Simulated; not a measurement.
# EuVO4: the cost of one run

Method: DFT PBE+U (U_eff = 6 eV on Eu 4f), scalar-relativistic, plane waves, PAW.

4 further runs of the same task are left out: 4 set aside as unsound or not needed.

### 1 The starting structure

Symmetry: I4_1/amd, No. 141, tetragonal system. The conventional cell has a = 7.200 Å, b = 7.200 Å, c = 6.350 Å, α = 90.00°, β = 90.00°, γ = 90.00°. Eu (site symmetry -4m2) is surrounded by 8 O at 2.32 to 2.61 Å. V (site symmetry -4m2) has 4 O at 1.67 Å as nearest neighbours. O (site symmetry m) is surrounded by 1 V at 1.67 Å and 1 Eu at 2.32 Å.

Structure file:

```
Eu V O
1.0
    -3.60000    3.60000    3.17500
     3.60000   -3.60000    3.17500
     3.60000    3.60000   -3.17500
Eu V O
2 2 8
Cartesian
  0.0000 0.0000 0.0000
  0.0000 3.6000 1.5875
  0.0000 0.0000 3.1750
  3.6000 0.0000 1.5875
  0.0000 1.3680 2.2225
  2.2320 0.0000 0.6350
  3.6000 2.2320 -0.9525
  4.9680 0.0000 0.6350
  3.6000 -1.3680 2.5400
  2.2320 3.6000 0.9525
  3.6000 1.3680 2.5400
  1.3680 0.0000 4.1275
```

Starting moments: Eu 6.00 μB.

### 2 First run, at the start cell

Contents of input.yaml:

```yaml
crystal:
  lattice:
    - [-3.6, 3.6, 3.175]
    - [3.6, -3.6, 3.175]
    - [3.6, 3.6, -3.175]
  atoms:
    - { symbol: Eu, position: [0.0, 0.0, 0.0], spin: 6.0 }
    - { symbol: Eu, position: [0.75, 0.25, 0.5], spin: 6.0 }
    - { symbol: V, position: [0.5, 0.5, 0.0] }
    - { symbol: V, position: [0.25, 0.75, 0.5] }
    - { symbol: O, position: [0.54, 0.35, 0.19] }
    - { symbol: O, position: [0.1, 0.41, 0.31] }
    - { symbol: O, position: [0.16, 0.35, 0.81] }
    - { symbol: O, position: [0.1, 0.79, 0.69] }
    - { symbol: O, position: [0.21, 0.9, 0.31] }
    - { symbol: O, position: [0.65, 0.46, 0.81] }
    - { symbol: O, position: [0.59, 0.9, 0.69] }
    - { symbol: O, position: [0.65, 0.84, 0.19] }
basis:
  ecutwfc: 420
  ecutrho_ratio: 4
kpoints:
  mp_grid: { grid: [3, 3, 3] }
hamiltonian:
  xc: pbe
  hubbard: { sites: [{ species: Eu, l: f, u_eff: 6.0 }] }
scf:
  occupations: { method: gaussian, width: 0.05 }
output:
  forces: true
  stress: true
  eigenvalues: true
  populations: true
  hubbard: { sites: [{ species: Eu, l: f }] }
magnetization:
  spin_polarized: true
```

The run is started by

```console
$ dft run input.yaml --threads 8 --pin off --max-ram 22528MiB --backend cpu --events-out ev --progress --plain --runs-dir out
```

Q: Estimate wall time and peak memory on 8 threads of Intel Xeon at 2.50GHz (Skylake/Cascade Lake), shared host.

About 23 s, with a peak of 0.95 GiB.
